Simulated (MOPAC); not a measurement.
# CH5AlO2 (SMILES [CH3][Al]([OH])[OH]): levels of theory compared

Wanted: a comparison of 4 runs (AM1, PM3, PM6-D3H4, PM7) of CH5AlO2. 

Program for the calculation: MOPAC 23.2.5.

## (1) The structure to begin with

The species is CH5AlO2 (9 atoms), meant as a singlet with charge 0. SMILES: `[CH3][Al]([OH])[OH]`. The shape comes from GFN2-xTB, which is rough for such elements, and wasn't checked as a minimum. This is one conformer, not always the lowest.

Bond lengths: C1–Al2 1.993 Å, Al2–O3 1.647 Å, Al2–O4 1.647 Å, C1–H5 1.088 Å, C1–H6 1.087 Å, C1–H7 1.088 Å, O3–H8 0.945 Å, O4–H9 0.945 Å. Some angles: C1–Al2–O3 117.4°, C1–Al2–O4 118.7°, O3–Al2–O4 123.9°, Al2–C1–H5 110.9°, Al2–C1–H6 111.6°, Al2–C1–H7 110.8°, Al2–O3–H8 177.3°, Al2–O4–H9 179.5°, H5–C1–H6 108.6°, H5–C1–H7 106.7°.

## (2) Energy and forces at AM1 (run 1)

The input, calc.mop:

```
AM1 DISP GRADIENTS BONDS 1SCF AUX(PRECISION=6) THREADS=1
gradient of CH5AlO2

C -0.022640 1 1.045500 1 -0.966600 1
Al -0.002080 1 -0.415860 1 0.388380 1
O 0.918350 1 -1.741090 1 0.058750 1
O -0.887970 1 -0.230800 1 1.764170 1
H -0.245930 1 0.654320 1 -1.957180 1
H -0.757360 1 1.808400 1 -0.722280 1
H 0.951790 1 1.525710 1 -1.031650 1
H 1.442160 1 -2.513230 1 -0.087940 1
H -1.396340 1 -0.132950 1 2.554340 1
```

The run is started by

```sh
$ mopac calc.mop
```

calc.out:

```text
MOPAC v23.2.5
AM1 CALCULATION RESULTS
[...]
           Empirical Formula: C H5 O2 Al  =     9 atoms
      MOLECULAR POINT GROUP   :   C1
[...]
     SCF FIELD WAS ACHIEVED
[...]
                              SUM =       -102.25351 KCAL/MOL = FINAL HEAT OF FORMATION
          TOTAL ENERGY            =       -888.17165 EV
          ELECTRONIC ENERGY       =      -2181.30064 EV
          CORE-CORE REPULSION     =       1293.12899 EV
          COSMO AREA              =        110.96 SQUARE ANGSTROMS
          COSMO VOLUME            =         95.32 CUBIC ANGSTROMS
          GRADIENT NORM           =        108.04586          =       36.01529 PER ATOM
          IONIZATION POTENTIAL    =         10.095638 EV
          HOMO LUMO ENERGIES (EV) =        -10.096  0.665
          NO. OF FILLED LEVELS    =         12
          MOLECULAR WEIGHT        =         76.0308         POINT GROUP:  C1
[...]
                             CARTESIAN COORDINATES
   1    C       -0.022640000     1.045500000    -0.966600000
   2   Al       -0.002080000    -0.415860000     0.388380000
   3    O        0.918350000    -1.741090000     0.058750000
   4    O       -0.887970000    -0.230800000     1.764170000
   5    H       -0.245930000     0.654320000    -1.957180000
   6    H       -0.757360000     1.808400000    -0.722280000
   7    H        0.951790000     1.525710000    -1.031650000
   8    H        1.442160000    -2.513230000    -0.087940000
   9    H       -1.396340000    -0.132950000     2.554340000
           Empirical Formula: C H5 O2 Al  =     9 atoms
      MOLECULAR POINT GROUP   :   C1
[...]
              NET ATOMIC CHARGES AND DIPOLE CONTRIBUTIONS
  ATOM NO.   TYPE          CHARGE      No. of ELECS.   s-Pop       p-Pop
    1          C          -0.372690        4.3727     1.25224     3.12046
    2         Al           0.985813        2.0142     0.77667     1.23752
    3          O          -0.710202        6.7102     1.74281     4.96739
    4          O          -0.712800        6.7128     1.74194     4.97086
    5          H           0.070560        0.9294     0.92944
    6          H           0.072109        0.9279     0.92789
    7          H           0.069570        0.9304     0.93043
    8          H           0.298213        0.7018     0.70179
    9          H           0.299428        0.7006     0.70057
 DIPOLE           X         Y         Z       TOTAL
 POINT-CHG.    -0.032     0.456    -0.382     0.595
 HYBRID         0.030    -1.021     0.951     1.395
 SUM           -0.002    -0.565     0.569     0.802
[...]
 * JOB ENDED NORMALLY *
[...]
```

Wall time 0.04 s (1 thread of Arm Neoverse N1, shared host).

## (3) Energy and forces at PM3 (run 2)

The input, job.mop:

```
DISP BONDS GRADIENTS 1SCF PM3 AUX(PRECISION=6) T=10M THREADS=1
CH5AlO2 gradient

C     -0.022640 +1     1.045500 +1    -0.966600 +1
Al    -0.002080 +1    -0.415860 +1     0.388380 +1
O      0.918350 +1    -1.741090 +1     0.058750 +1
O     -0.887970 +1    -0.230800 +1     1.764170 +1
H     -0.245930 +1     0.654320 +1    -1.957180 +1
H     -0.757360 +1     1.808400 +1    -0.722280 +1
H      0.951790 +1     1.525710 +1    -1.031650 +1
H      1.442160 +1    -2.513230 +1    -0.087940 +1
H     -1.396340 +1    -0.132950 +1     2.554340 +1
```

The run is started by

```sh
$ mopac job.mop
```

job.out:

```text
MOPAC v23.2.5
PM3 CALCULATION RESULTS
[...]
           Empirical Formula: C H5 O2 Al  =     9 atoms
      MOLECULAR POINT GROUP   :   C1
[...]
     SCF FIELD WAS ACHIEVED
[...]
                              SUM =       -134.78388 KCAL/MOL = FINAL HEAT OF FORMATION
          TOTAL ENERGY            =       -835.31021 EV
          ELECTRONIC ENERGY       =      -2095.70386 EV
          CORE-CORE REPULSION     =       1260.39365 EV
          COSMO AREA              =        110.96 SQUARE ANGSTROMS
          COSMO VOLUME            =         95.32 CUBIC ANGSTROMS
          GRADIENT NORM           =        121.12481          =       40.37494 PER ATOM
          IONIZATION POTENTIAL    =          9.301522 EV
          HOMO LUMO ENERGIES (EV) =         -9.302 -0.755
          NO. OF FILLED LEVELS    =         12
          MOLECULAR WEIGHT        =         76.0308         POINT GROUP:  C1
[...]
                             CARTESIAN COORDINATES
   1    C       -0.022640000     1.045500000    -0.966600000
   2   Al       -0.002080000    -0.415860000     0.388380000
   3    O        0.918350000    -1.741090000     0.058750000
   4    O       -0.887970000    -0.230800000     1.764170000
   5    H       -0.245930000     0.654320000    -1.957180000
   6    H       -0.757360000     1.808400000    -0.722280000
   7    H        0.951790000     1.525710000    -1.031650000
   8    H        1.442160000    -2.513230000    -0.087940000
   9    H       -1.396340000    -0.132950000     2.554340000
           Empirical Formula: C H5 O2 Al  =     9 atoms
      MOLECULAR POINT GROUP   :   C1
[...]
              NET ATOMIC CHARGES AND DIPOLE CONTRIBUTIONS
  ATOM NO.   TYPE          CHARGE      No. of ELECS.   s-Pop       p-Pop
    1          C          -0.266098        4.2661     1.18726     3.07883
    2         Al           0.844073        2.1559     0.52697     1.62895
    3          O          -0.586982        6.5870     1.68799     4.89900
    4          O          -0.589110        6.5891     1.68789     4.90122
    5          H           0.028870        0.9711     0.97113
    6          H           0.029135        0.9709     0.97087
    7          H           0.028530        0.9715     0.97147
    8          H           0.255238        0.7448     0.74476
    9          H           0.256345        0.7437     0.74365
 DIPOLE           X         Y         Z       TOTAL
 POINT-CHG.    -0.017    -0.152     0.176     0.233
 HYBRID         0.028    -0.633     0.587     0.864
 SUM            0.011    -0.786     0.763     1.095
[...]
 * JOB ENDED NORMALLY *
[...]
```

Run time: 0.04 s. Hardware: 1 thread of Arm Neoverse N1, shared host.

## (4) Energy and gradient at PM6-D3H4 (run 3)

The input, input.mop:

```
PM6-D3H4 1SCF BONDS GRADIENTS DISP THREADS=1 AUX(PRECISION=6)
CH5AlO2 charge 0

C     -0.022640 1     1.045500 1    -0.966600 1
Al    -0.002080 1    -0.415860 1     0.388380 1
O      0.918350 1    -1.741090 1     0.058750 1
O     -0.887970 1    -0.230800 1     1.764170 1
H     -0.245930 1     0.654320 1    -1.957180 1
H     -0.757360 1     1.808400 1    -0.722280 1
H      0.951790 1     1.525710 1    -1.031650 1
H      1.442160 1    -2.513230 1    -0.087940 1
H     -1.396340 1    -0.132950 1     2.554340 1
```

The run is started by

```sh
$ mopac input.mop
```

input.out:

```text
MOPAC v23.2.5
PM6-D3H4 CALCULATION RESULTS
[...]
           Empirical Formula: C H5 O2 Al  =     9 atoms
      MOLECULAR POINT GROUP   :   C1
[...]
     SCF FIELD WAS ACHIEVED
[...]
                              SUM =       -103.10030 KCAL/MOL = FINAL HEAT OF FORMATION
          TOTAL ENERGY            =       -825.78477 EV
          ELECTRONIC ENERGY       =      -2094.15934 EV
          CORE-CORE REPULSION     =       1268.37457 EV
          COSMO AREA              =        110.96 SQUARE ANGSTROMS
          COSMO VOLUME            =         95.32 CUBIC ANGSTROMS
          GRADIENT NORM           =        168.96868          =       56.32289 PER ATOM
          IONIZATION POTENTIAL    =         10.644991 EV
          HOMO LUMO ENERGIES (EV) =        -10.645  1.907
          NO. OF FILLED LEVELS    =         12
          MOLECULAR WEIGHT        =         76.0308         POINT GROUP:  C1
[...]
                             CARTESIAN COORDINATES
   1    C       -0.022640000     1.045500000    -0.966600000
   2   Al       -0.002080000    -0.415860000     0.388380000
   3    O        0.918350000    -1.741090000     0.058750000
   4    O       -0.887970000    -0.230800000     1.764170000
   5    H       -0.245930000     0.654320000    -1.957180000
   6    H       -0.757360000     1.808400000    -0.722280000
   7    H        0.951790000     1.525710000    -1.031650000
   8    H        1.442160000    -2.513230000    -0.087940000
   9    H       -1.396340000    -0.132950000     2.554340000
           Empirical Formula: C H5 O2 Al  =     9 atoms
      MOLECULAR POINT GROUP   :   C1
[...]
              NET ATOMIC CHARGES AND DIPOLE CONTRIBUTIONS
  ATOM NO.   TYPE          CHARGE      No. of ELECS.   s-Pop       p-Pop       d-Pop
    1          C          -0.750523        4.7505     1.11507     3.63545
    2         Al           1.131701        1.8683     0.67062     1.10019     0.09749
    3          O          -0.831175        6.8312     1.62713     5.20404
    4          O          -0.831663        6.8317     1.62647     5.20519
    5          H           0.161101        0.8389     0.83890
    6          H           0.161481        0.8385     0.83852
    7          H           0.160567        0.8394     0.83943
    8          H           0.398884        0.6011     0.60112
    9          H           0.399626        0.6004     0.60037
 DIPOLE           X         Y         Z       TOTAL
 POINT-CHG.    -0.010    -0.141     0.178     0.228
 HYBRID         0.016    -0.204     0.183     0.274
 SUM            0.006    -0.345     0.361     0.499
[...]
 * JOB ENDED NORMALLY *
[...]
```

Run time: 0.04 s. Hardware: 1 thread of Arm Neoverse N1, shared host.

## (5) Energy and forces at PM7 (run 4)

The input, job.mop:

```
PM7 1SCF DISP GRADIENTS BONDS AUX(PRECISION=9) THREADS=1
CH5AlO2, PM7

C -0.022640 1 1.045500 1 -0.966600 1
Al -0.002080 1 -0.415860 1 0.388380 1
O 0.918350 1 -1.741090 1 0.058750 1
O -0.887970 1 -0.230800 1 1.764170 1
H -0.245930 1 0.654320 1 -1.957180 1
H -0.757360 1 1.808400 1 -0.722280 1
H 0.951790 1 1.525710 1 -1.031650 1
H 1.442160 1 -2.513230 1 -0.087940 1
H -1.396340 1 -0.132950 1 2.554340 1
```

The run is started by

```sh
$ mopac job.mop
```

job.out:

```text
MOPAC v23.2.5
PM7 CALCULATION RESULTS
[...]
           Empirical Formula: C H5 O2 Al  =     9 atoms
      MOLECULAR POINT GROUP   :   C1
[...]
     SCF FIELD WAS ACHIEVED
[...]
                              SUM =       -177.16327 KCAL/MOL = FINAL HEAT OF FORMATION
          TOTAL ENERGY            =       -850.01116 EV
          ELECTRONIC ENERGY       =      -2195.35203 EV
          CORE-CORE REPULSION     =       1345.34087 EV
          COSMO AREA              =        110.96 SQUARE ANGSTROMS
          COSMO VOLUME            =         95.32 CUBIC ANGSTROMS
          GRADIENT NORM           =        120.21435          =       40.07145 PER ATOM
          IONIZATION POTENTIAL    =         10.215795 EV
          HOMO LUMO ENERGIES (EV) =        -10.216  2.472
          NO. OF FILLED LEVELS    =         12
          MOLECULAR WEIGHT        =         76.0308         POINT GROUP:  C1
[...]
                             CARTESIAN COORDINATES
   1    C       -0.022640000     1.045500000    -0.966600000
   2   Al       -0.002080000    -0.415860000     0.388380000
   3    O        0.918350000    -1.741090000     0.058750000
   4    O       -0.887970000    -0.230800000     1.764170000
   5    H       -0.245930000     0.654320000    -1.957180000
   6    H       -0.757360000     1.808400000    -0.722280000
   7    H        0.951790000     1.525710000    -1.031650000
   8    H        1.442160000    -2.513230000    -0.087940000
   9    H       -1.396340000    -0.132950000     2.554340000
           Empirical Formula: C H5 O2 Al  =     9 atoms
      MOLECULAR POINT GROUP   :   C1
[...]
              NET ATOMIC CHARGES AND DIPOLE CONTRIBUTIONS
  ATOM NO.   TYPE          CHARGE      No. of ELECS.   s-Pop       p-Pop       d-Pop
    1          C          -0.828659        4.8287     1.04309     3.78557
    2         Al           0.712956        2.2870     0.19692     1.17181     0.91831
    3          O          -0.589832        6.5898     1.58450     5.00534
    4          O          -0.588820        6.5888     1.58500     5.00382
    5          H           0.175820        0.8242     0.82418
    6          H           0.173063        0.8269     0.82694
    7          H           0.176492        0.8235     0.82351
    8          H           0.384366        0.6156     0.61563
    9          H           0.384615        0.6154     0.61539
 DIPOLE           X         Y         Z       TOTAL
 POINT-CHG.     0.045    -1.536     1.450     2.113
 HYBRID        -0.016     0.251    -0.231     0.341
 SUM            0.029    -1.285     1.220     1.772
[...]
 * JOB ENDED NORMALLY *
[...]
```

Run time: 0.04 s. Hardware: 1 thread of Arm Neoverse N1, shared host.

## (6) All runs side by side

```csv
run,level,heat of formation (kcal/mol),dipole moment (D),HOMO energy (eV),LUMO energy (eV),wall time
1,AM1,-102.25,0.80,-10.10,0.67,0.04 s
2,PM3,-134.78,1.10,-9.30,-0.76,0.04 s
3,PM6-D3H4,-103.10,0.50,-10.64,1.91,0.04 s
4,PM7,-177.16,1.77,-10.22,2.47,0.04 s
```

## (7) Summary of results

| quantity | value |
| --- | --- |
| run 4: total energy | -31.23733 Eh |
| run 4: dipole moment | 1.77 D |
| run 4: HOMO energy | -10.22 eV |
| run 4: LUMO energy | 2.47 eV |
| run 4: HOMO–LUMO gap | 12.69 eV |
| run 4: dispersion energy | -1.66 kJ/mol |
| run 4: heat of formation at this unrelaxed shape | -177.2 kcal/mol |
| run 4: largest force on an atom | 3.703 eV/Å |

**Reading.** The dipole moment runs from 0.50 D (PM6-D3H4) to 1.77 D (PM7). The HOMO–LUMO gap runs from 8.55 eV (PM3) to 12.69 eV (PM7). All runs together took 0.16 s, the longest 0.04 s.
